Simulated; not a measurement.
# Monolayer InAsF2 (chair type, a generated structure): simulated STM

Aim: relax monolayer InAsF2 (chair type, a generated structure), then simulate its STM images at several biases.

Computed with an electronic-structure code (DFT PBE+D3(BJ), scalar-relativistic, plane waves, PAW, unless a step's input says otherwise).

### Step 1. The starting structure

Symmetry: P3m1, No. 156, trigonal system. Conventional cell: a = 4.262 Å, b = 4.262 Å, c = 21.620 Å, α = 90.00°, β = 90.00°, γ = 120.00°. In (site symmetry 3m) has 1 F at 1.99 Å and 3 As at 2.61 Å as nearest neighbours. Around F (site symmetry 3m) lie 1 In at 1.99 Å. Around F (site symmetry 3m) lie 1 As at 1.76 Å.

As a file:

```cif
data_structure
_symmetry_space_group_name_H-M 'P3m1'
_symmetry_Int_Tables_number 156
_cell_length_a 4.2621
_cell_length_b 4.2621
_cell_length_c 21.6200
_cell_angle_alpha 90.000
_cell_angle_beta 90.000
_cell_angle_gamma 120.000
_cell_volume 340.13
loop_
_atom_site_label
_atom_site_type_symbol
_atom_site_symmetry_multiplicity
_atom_site_Wyckoff_symbol
_atom_site_fract_x
_atom_site_fract_y
_atom_site_fract_z
_atom_site_occupancy
In1 In 1 b 0.33333 0.66667 0.51480 1
As1 As 1 c 0.66667 0.33333 0.47456 1
F1 F 1 b 0.33333 0.66667 0.60685 1
F2 F 1 c 0.66667 0.33333 0.39315 1
```

Free-standing sheet.

### Step 2. Relaxing the sheet and its cell in the plane

input.yaml reads:

```yaml
crystal:
  lattice:
    - [4.26213, 0.0, 0.0]
    - [-2.131065, 3.69111285, 0.0]
    - [0.0, 0.0, 21.6200001848]
  atoms:
    - { symbol: In, position: [0.33333333, 0.66666667, 0.5148011071] }
    - { symbol: As, position: [0.66666667, 0.33333333, 0.4745605878] }
    - { symbol: F, position: [0.33333333, 0.66666667, 0.6068455168] }
    - { symbol: F, position: [0.66666667, 0.33333333, 0.3931544832] }
basis:
  ecutwfc: 600.0
  fft_grid_basis: typed
kpoints:
  mp_grid: { grid: [9, 9, 1] }
hamiltonian:
  xc: pbe
  dispersion: d3bj
  pseudopotentials: { kind: paw }
scf:
  occupations: { method: gaussian, width: 0.05 }
output:
  forces: true
  eigenvalues: true
  stress: true
efield:
  axis: 3
  dipole_correction: true
  ramp_width: 0.04
relax:
  adjacent_minimum: "off"
  f_tol: 0.02
  max_steps: 60
  cell: { fix: [c, alpha, beta], stress_tol: 0.05 }
```

Run with:

```sh
$ dft run input.yaml --threads 1 --pin off --max-ram 2211MiB --backend cpu --events-out ev --progress --plain --runs-dir out
```

The program printed, shortened:

```text
Warning: RAYON_NUM_THREADS=1 ignored (pool sized by the plan → 1); use --threads N
[...]
Pseudopotentials: kind: paw
Pseudopotential: In, paw, valence charge 13, recommended cutoff 420 eV (normal), In.paw
Pseudopotential: As, paw, valence charge 15, recommended cutoff 420 eV (normal), As.paw
Pseudopotential: F, paw, valence charge 7, recommended cutoff 420 eV (normal), F.paw
Functional definition: PBE
[...]
Crystal: 4 atoms, lattice volume = 340.126 Å³
Basis set: ecut = 600 eV, 11397 PW (Γ), exchange–correlation on 72×72×360 points (8 copies of the dense FFT grid, shifted against one another)
Bands: 26, of which v1, the nominal top of the filled ones, is band 21 counted from 1 (20 counted from 0)
Symmetry: 6 space group operations
Space group: P3m1 (ITA 156), of the structure as read, at distance tolerance 7.0e-5 Å
k-points: 12 of 81 (time reversal used)
[...]
SCF iter   1: F=—  HF=-12070.315713 eV  |F-HF|=—  |Δ(HF+E_count)|=         —  Δρ=4.71e-3  dr2=1.11e-1  ethr=1.77e-3  p=-0.215 e·Å  D=-1.14e-1 V/Å  ΔV_dip=2.47 eV  dr2_dipole=1.03e-2  V_vac-E_F(+/−)=8.29/5.81 eV  ⟨swp⟩=7.8  Hψ=1726  notcnv=0
[...]
relax step   1: F+E_penalty+E_count = -12070.29566222 eV  Δ(F+E_penalty+E_count) = +0.000e0 eV  max|allowed force component| = 6.439e-1 eV/Å  Δτ_max = 0.0000 Å  P = +0.672 GPa  Ω = 340.126 Å³  fix = [c, alpha, beta]  reactions: c -0.500 GPa  (10 SCF iters, dr2 threshold 1.00e-7 eV, accepted)
[...]
E sigma→0 (E₀):  -12070.503995 eV
Fermi energy:    -4.699360 eV
Dipole field:    D = -0.085939 V/Å  (p = -0.184331 e·Å, saw-weighted, corrected)
Work function:   Φ+ = 8.3255 eV   Φ− = 6.4675 eV
Levels:          The Fermi level and band energies are counted from a zero that moves with the ramp; work functions are not
[...]
--- Forces (eV/Å), atoms counted from 1 ---
  atom   1  In    -0.00000000     0.00000000     0.00774014
  atom   2  As     0.00000000    -0.00000000     0.00590498
  atom   3  F     -0.00000000     0.00000000    -0.00605073
  atom   4  F     -0.00000000     0.00000000    -0.00759096
[...]
--- Stress (GPa, compression-positive) ---
        0.000688      -0.000000       0.000000
        0.000000       0.000688       0.000000
        0.000000       0.000000       0.000455
  P = ⅓ Tr σ = 0.0006 GPa (0.006 kbar)
--- Band table (eV; the first three rows and the last of 12) ---
[... band rows left out ...]
[...]
--- Relaxed structure (6 steps of the walk, 5 accepted, 1 SCFs on fresh bases) ---
  F+E_penalty+E_count = -12070.50399477 eV   max|allowed force component| = 7.739e-3 eV/Å   (the final SCF, on the basis selected at the relaxed cell)
  cell:  # Å, volume = 388.1243 Å³
    - [4.552943405850976, 1.0762258058597513e-17, 6.962694062828439e-80]
    - [-2.276471702925488, 3.942964651459789, 3.5082960728220414e-80]
    - [3.531883049352041e-79, 4.0940521533674746e-79, 21.6200001848]
  atoms:
    - { symbol: In, position: [0.3333333333333333, 0.6666666666666666, 0.5101703157470314] }
    - { symbol: As, position: [0.6666666666666666, 0.3333333333333334, 0.4801892241672414] }
    - { symbol: F, position: [0.3333333333333333, 0.6666666666666666, 0.6011253866099451] }
    - { symbol: F, position: [0.6666666666666666, 0.3333333333333334, 0.39787676837578234] }
```

Run time: 4.8 min. Hardware: 1 thread of Arm Neoverse N1, shared host; peak memory 0.72 GiB.

Relaxation path:

| step | energy from step 1 (eV/cell) | largest force component (eV/Å) |
| --- | --- | --- |
| 1 | 0.0000 | 0.6439 |
| 2 | -0.1769 | 0.4257 |
| 3 | -0.1700 | 0.5326 |
| 4 | -0.2061 | 0.1197 |
| 5 | -0.2062 | 0.2218 |
| 6 | -0.2073 | 0.0083 |
| 7 | -0.2083 | 0.0077 |

Step 1 is the start. Step 7 repeats the geometry before it on a plane-wave basis chosen anew for that cell, so its energy need not be comparable with the rows above. Step 3 was tried and not accepted.


|  | before | after | change |
| --- | --- | --- | --- |
| a (Å) | 4.262 | 4.553 | +6.8 % |
| b (Å) | 4.262 | 4.553 | +6.8 % |
| γ (°) | 120.00 | 120.00 | -0.0 % |
| thickness between outer atoms (Å) | 4.620 | 4.394 | -4.9 % |

The cell repeats along c, and a dipole correction in the vacuum removes the field between the copies.

From the log: gap on the mesh 0.44 eV (a mesh can miss band crossings, so it may be none); dipole along +c -0.184 e·Å per cell.

### Step 3. The cell for the images

Clean surface before relaxation. Its planes from the bottom up:

| plane | atoms per cell | height over the lowest (Å) |
| --- | --- | --- |
| 1 | F | 0.00 |
| 2 | As | 1.78 |
| 3 | In | 2.43 |
| 4 | F | 4.39 |

### Step 4. Relaxing the atoms

input.yaml reads:

```yaml
crystal:
  lattice:
    - [4.5529434059, 0.0, 0.0]
    - [-2.2764717029, 3.9429646515, 0.0]
    - [0.0, 0.0, 21.3942351638]
  atoms:
    - { symbol: In, position: [0.3333333333, 0.6666666667, 0.5107818266] }
    - { symbol: As, position: [0.6666666667, 0.3333333333, 0.4804843562] }
    - { symbol: F, position: [0.3333333333, 0.6666666667, 0.6026967108] }
    - { symbol: F, position: [0.6666666667, 0.3333333333, 0.3973032892] }
basis:
  ecutwfc: 600.0
  fft_grid_basis: typed
kpoints:
  mp_grid: { grid: [9, 9, 1] }
hamiltonian:
  xc: pbe
  dispersion: d3bj
  pseudopotentials: { kind: paw }
scf:
  occupations: { method: gaussian, width: 0.05 }
output:
  forces: true
  eigenvalues: true
efield:
  axis: 3
  dipole_correction: true
  ramp_width: 0.04
relax:
  adjacent_minimum: "off"
  f_tol: 0.04
  max_steps: 40
```

Run with:

```sh
$ dft run input.yaml --threads 1 --pin off --max-ram 2211MiB --backend cpu --events-out ev --progress --plain --runs-dir out
```

The program printed:

```text
Warning: RAYON_NUM_THREADS=1 ignored (pool sized by the plan → 1); use --threads N
Engine: dft, aarch64-unknown-linux-gnu
[... 5 set-up lines as earlier in the session ...]
  parameter kappa = 0.804
  parameter beta = 0.06672455060314922
  exchange = pbe_x(kappa = kappa, mu = beta*pi^2/3)
  correlation = pbe_c(beta = beta)
Crystal: 4 atoms, lattice volume = 384.071 Å³
Basis set: ecut = 600 eV, 12787 PW (Γ), exchange–correlation on 80×80×360 points (8 copies of the dense FFT grid, shifted against one another)
Bands: 26, of which v1, the nominal top of the filled ones, is band 21 counted from 1 (20 counted from 0)
[... 1 set-up line as earlier in the session ...]
Space group: P3m1 (ITA 156), of the structure as read, at distance tolerance 7.3e-5 Å
k-points: 12 of 81 (time reversal used)
Non-local potential: In, projectors of the file, l = 0: 2, l = 1: 2, l = 2: 2, l = 3: 2
Non-local potential: As, projectors of the file, l = 0: 2, l = 1: 2, l = 2: 3, l = 3: 1
Non-local potential: F, projectors of the file, l = 0: 2, l = 1: 2, l = 2: 1
PAW form: soft (Blöchl's): semilocal exchange-correlation on the pseudo side does not see the compensation charge
PAW one-centre angular grid: In, 590 points (default); XC on 64 Gauss nodes
PAW one-centre angular grid: As, 590 points (default); XC on 64 Gauss nodes
PAW one-centre angular grid: F, 110 points (default); XC on 64 Gauss nodes
Initial density: superposition of atomic densities (neutral atoms: chi_scale 0, normalization atom), corrected by the library's trained network
Initial wavefunctions: pseudopotential atomic-orbital guess
Functional: x = pbe(κ = 0.804, μ = 0.2195149727645171), c = pbe(β = 0.06672455060314922)
SCF iter   1: F=—  HF=-12070.514508 eV  |F-HF|=—  |Δ(HF+E_count)|=         —  Δρ=2.93e-3  dr2=6.10e-2  ethr=1.77e-3  p=-0.228 e·Å  D=-1.07e-1 V/Å  ΔV_dip=2.30 eV  dr2_dipole=8.30e-3  V_vac-E_F(+/−)=8.58/6.28 eV  ⟨swp⟩=7.8  Hψ=1717  notcnv=0
efield: sawtooth ramp at fractional position 0.9800 (placed from the atoms, in the widest stretch of the axis that holds none; the zero of the levels goes with the place), width 0.0400; the density the first Hamiltonian is built on has a dipole p = -0.228 e·Å; the dipole correction subtracts the counter field D = -1.07e-1 V/Å, which shifts the + side's vacuum level by +2.30 eV against the − side's; the planar-averaged density in the ramp window peaks in size at 4.8e-6 e/Å³
preconditioner: auto → Resta (q_TF=auto, 1.887 Å⁻¹)  ε∞=1.6  [insulator: Δε(μ)=0.438 eV  Ē_g=13.059 eV  σ=0.050 eV  W_gap=1.00  n_scr=54 (ndim 8)  ℏωp=10.4 eV  f_vac=0.749  D(μ)=0.00/eV (n_scr^D=0)  ε∞_Penn≈1.6  vacuum switching on, ρ_ref=1.2e-2 e/Å³]
SCF iter   2: F=—  HF=-12070.510874 eV  |F-HF|=—  |Δ(HF+E_count)|=   3.63e-3  Δρ=3.43e-3  dr2=4.21e-2  ethr=1.45e-4  p=-0.164 e·Å  D=-7.75e-2 V/Å  ΔV_dip=1.66 eV  dr2_dipole=3.26e-3  V_vac-E_F(+/−)=8.18/6.53 eV  ⟨swp⟩=3.0  Hψ=678  notcnv=0  defer=11
SCF iter   3: F=—  HF=-12070.502911 eV  |F-HF|=—  |Δ(HF+E_count)|=   7.96e-3  Δρ=6.99e-4  dr2=2.08e-3  ethr=1.00e-4  p=-0.189 e·Å  D=-8.90e-2 V/Å  ΔV_dip=1.90 eV  dr2_dipole=8.43e-5  V_vac-E_F(+/−)=8.33/6.43 eV  ⟨swp⟩=2.9  Hψ=461  notcnv=0  defer=11
SCF iter   4: F=—  HF=-12070.503677 eV  |F-HF|=—  |Δ(HF+E_count)|=   7.66e-4  Δρ=2.22e-4  dr2=2.06e-4  ethr=4.95e-6  p=-0.185 e·Å  D=-8.70e-2 V/Å  ΔV_dip=1.86 eV  dr2_dipole=7.55e-7  V_vac-E_F(+/−)=8.32/6.46 eV  ⟨swp⟩=2.1  Hψ=531  notcnv=0  defer=11
SCF iter   5: F=—  HF=-12070.503999 eV  |F-HF|=—  |Δ(HF+E_count)|=   3.22e-4  Δρ=7.26e-5  dr2=2.12e-5  ethr=4.89e-7  p=-0.184 e·Å  D=-8.68e-2 V/Å  ΔV_dip=1.86 eV  dr2_dipole=4.86e-8  V_vac-E_F(+/−)=8.32/6.46 eV  ⟨swp⟩=2.0  Hψ=422  notcnv=0  defer=11
SCF iter   6: F=-12070.504010 eV  HF=-12070.504011 eV  |F-HF|=5.22e-7  |Δ(HF+E_count)|=   1.12e-5  Δρ=4.33e-5  dr2=4.98e-6  ethr=5.05e-8  p=-0.184 e·Å  D=-8.68e-2 V/Å  ΔV_dip=1.86 eV  dr2_dipole=1.19e-7  V_vac-E_F(+/−)=8.32/6.47 eV  ⟨swp⟩=12.8  Hψ=1511  notcnv=0
SCF 1 converged in 6 iterations: F = -12070.504010 eV  dr2 = 4.98e-6
relax step   1: F+E_penalty+E_count = -12070.50401002 eV  Δ(F+E_penalty+E_count) = +0.000e0 eV  max|allowed force component| = 7.377e-3 eV/Å  Δτ_max = 0.0000 Å  (6 SCF iters, dr2 threshold 4.00e-5 eV, accepted)
Initial density: handed on by an earlier stage of this run
Initial wavefunctions: those handed on with the density
iter 1 solved again at ethr=1.20e-8 eV; its pass at ethr=3.10e-3 eV (dr2=5.04e-6 eV) is discarded
SCF iter   1: F=—  HF=-12070.503962 eV  |F-HF|=—  |Δ(HF+E_count)|=         —  Δρ=4.36e-5  dr2=5.04e-6  ethr=1.20e-8  p=-0.184 e·Å  D=-8.68e-2 V/Å  ΔV_dip=1.86 eV  dr2_dipole=1.09e-7  V_vac-E_F(+/−)=8.32/6.47 eV  ⟨swp⟩=1.0  Hψ=912  notcnv=0
efield: sawtooth ramp at fractional position 0.9800 (handed on by an earlier solve), width 0.0400; the density the first Hamiltonian is built on has a dipole p = -0.184 e·Å; the dipole correction subtracts the counter field D = -8.68e-2 V/Å, which shifts the + side's vacuum level by +1.86 eV against the − side's; the planar-averaged density in the ramp window peaks in size at 1.1e-7 e/Å³
preconditioner: auto → Resta (q_TF=auto, 1.887 Å⁻¹)  ε∞=1.7  [insulator: Δε(μ)=0.437 eV  Ē_g=12.207 eV  σ=0.050 eV  W_gap=1.00  n_scr=54 (ndim 8)  ℏωp=10.0 eV  f_vac=0.752  D(μ)=0.00/eV (n_scr^D=0)  ε∞_Penn≈1.7  vacuum switching on, ρ_ref=1.1e-2 e/Å³]
SCF iter   2: F=—  HF=-12070.504012 eV  |F-HF|=—  |Δ(HF+E_count)|=   4.97e-5  Δρ=2.38e-5  dr2=2.04e-6  ethr=1.20e-8  p=-0.184 e·Å  D=-8.69e-2 V/Å  ΔV_dip=1.86 eV  dr2_dipole=1.47e-8  V_vac-E_F(+/−)=8.32/6.47 eV  ⟨swp⟩=2.0  Hψ=493  notcnv=0
SCF iter   3: F=—  HF=-12070.504012 eV  |F-HF|=—  |Δ(HF+E_count)|=   1.08e-7  Δρ=9.44e-6  dr2=3.18e-7  ethr=4.86e-9  p=-0.184 e·Å  D=-8.68e-2 V/Å  ΔV_dip=1.86 eV  dr2_dipole=1.07e-9  V_vac-E_F(+/−)=8.33/6.47 eV  ⟨swp⟩=2.0  Hψ=493  notcnv=0
SCF iter   4: F=-12070.504013 eV  HF=-12070.504013 eV  |F-HF|=1.46e-8  |Δ(HF+E_count)|=   5.93e-7  Δρ=3.15e-6  dr2=3.37e-8  ethr=2.38e-10  p=-0.184 e·Å  D=-8.68e-2 V/Å  ΔV_dip=1.86 eV  dr2_dipole=3.34e-11  V_vac-E_F(+/−)=8.33/6.47 eV  ⟨swp⟩=8.9  Hψ=1388  notcnv=0
SCF 2 converged in 4 iterations: F = -12070.504013 eV  dr2 = 3.37e-8
relax step   2: F+E_penalty+E_count = -12070.50401270 eV  Δ(F+E_penalty+E_count) = -2.676e-6 eV  max|allowed force component| = 7.731e-3 eV/Å  Δτ_max = 0.0000 Å  (4 SCF iters, accepted)
SCF converged after 4 iterations
Free energy (F): -12070.504013 eV
Harris-Foulkes:  -12070.504013 eV  (|F-HF|=1.46e-8)
Internal energy: -12070.504013 eV  (E = F + TS)
E sigma→0 (E₀):  -12070.504013 eV
Fermi energy:    -4.669952 eV
Dipole field:    D = -0.086838 V/Å  (p = -0.184315 e·Å, saw-weighted, corrected)
Work function:   Φ+ = 8.3254 eV   Φ− = 6.4676 eV
Levels:          The Fermi level and band energies are counted from a zero that moves with the ramp; work functions are not
--- Per-component energies (eV) ---
  E_band       = -856.268657
  E_kinetic    = 755.066737
  E_local      = -24647.830131  (includes V_loc(G=0)·N_el)
  E_nonlocal   = -154.869336
  E_hartree    = 11888.345524
  E_xc         = -451.269834
  E_vxc        = -379.253956  (∫ρ·V_xc dr)
  E_paw        = -6392.518003  (= ΣΔE_a)
  E_vpaw       = -205.806711  (= ΣTr[D̂ρ^β])
  E_aug_tail   = 0.000840  (compensation charges beyond the density's cutoff)
  E_efield     = 0.008003  (sawtooth field / dipole correction)
  E_vefield    = -0.267446  (∫n·V_field dr)
  E_ewald      = 6932.898166
  E_disp       = -0.335978  (pairwise vdW)
  E_smearing   = -0.000000  (= −TS)
  E_closure    = 0.000000  (closes the sum)
  Σ components = -12070.504013   (vs F -12070.504013, Δ=0.00e0)
--- Forces (eV/Å), atoms counted from 1 ---
  atom   1  In     0.00000000     0.00000000     0.00774417
  atom   2  As    -0.00000000    -0.00000000     0.00589901
  atom   3  F      0.00000000     0.00000000    -0.00602878
  atom   4  F     -0.00000000    -0.00000000    -0.00756124
  max |Σ_I F_I| component: 5.32e-5 eV/Å
--- Band table (eV; the first three rows and the last of 12) ---
  k-point 0: bands = ["-40.6340", "-40.5279", "-40.5279", "-40.3758", "-40.3758", "-28.3315", "-25.8129", "-18.5833", "-18.5833", "-18.4262", "-18.4262", "-18.3987", "-15.5316", "-10.6043", "-9.2254", "-9.2254", "-7.8805", "-6.7361", "-6.7361", "-4.8906", "-4.8906", "-4.4531", "-2.7697", "-0.0210", "-0.0210", "1.2317"]
  k-point 1: bands = ["-40.6340", "-40.5279", "-40.5279", "-40.3758", "-40.3758", "-28.3310", "-25.8125", "-18.5960", "-18.5788", "-18.4296", "-18.4266", "-18.3831", "-15.4786", "-10.5949", "-9.2684", "-9.2355", "-7.9658", "-6.7679", "-6.7507", "-5.7108", "-5.0071", "-3.5574", "-2.6600", "-0.1684", "0.3055", "1.3836"]
  k-point 2: bands = ["-40.6339", "-40.5279", "-40.5279", "-40.3758", "-40.3757", "-28.3299", "-25.8115", "-18.6231", "-18.5671", "-18.4349", "-18.4278", "-18.3521", "-15.3351", "-10.5664", "-9.4104", "-9.2617", "-8.2436", "-6.8623", "-6.7905", "-6.3476", "-5.2553", "-2.8197", "-2.3719", "-0.0293", "1.1610", "1.7378"]
  k-point 11: bands = ["-40.6339", "-40.5280", "-40.5279", "-40.3758", "-40.3757", "-28.3271", "-25.8092", "-18.6656", "-18.5447", "-18.4385", "-18.4364", "-18.2998", "-14.9204", "-10.3158", "-10.0405", "-9.4862", "-8.8168", "-7.2458", "-6.8688", "-6.7111", "-6.1704", "-1.5152", "-0.4649", "0.8257", "1.5298", "1.8410"]
--- Relaxed structure (2 steps of the walk, 2 accepted, 0 SCFs on fresh bases) ---
  F+E_penalty+E_count = -12070.50401270 eV   max|allowed force component| = 7.731e-3 eV/Å
  atoms:
    - { symbol: In, position: [0.3333333333333333, 0.6666666666666667, 0.5107818266000002] }
    - { symbol: As, position: [0.6666666666666666, 0.33333333333333326, 0.48048435620000013] }
    - { symbol: F, position: [0.3333333333333333, 0.6666666666666667, 0.6026967108000001] }
    - { symbol: F, position: [0.6666666666666666, 0.33333333333333326, 0.39730328920000013] }
```

Wall time 65 s (1 thread of Arm Neoverse N1, shared host); peak memory 0.7 GiB.

Relaxation path:

| step | energy from step 1 (eV/cell) | largest force component (eV/Å) |
| --- | --- | --- |
| 1 | 0.0000 | 0.0074 |
| 2 | 0.0000 | 0.0077 |

Step 1 is the start.

Read from this run: gap on the mesh 0.44 eV (a mesh can miss band crossings, so it may be none); dipole along +c -0.184 e·Å per cell.

[end of part 1 of 2]
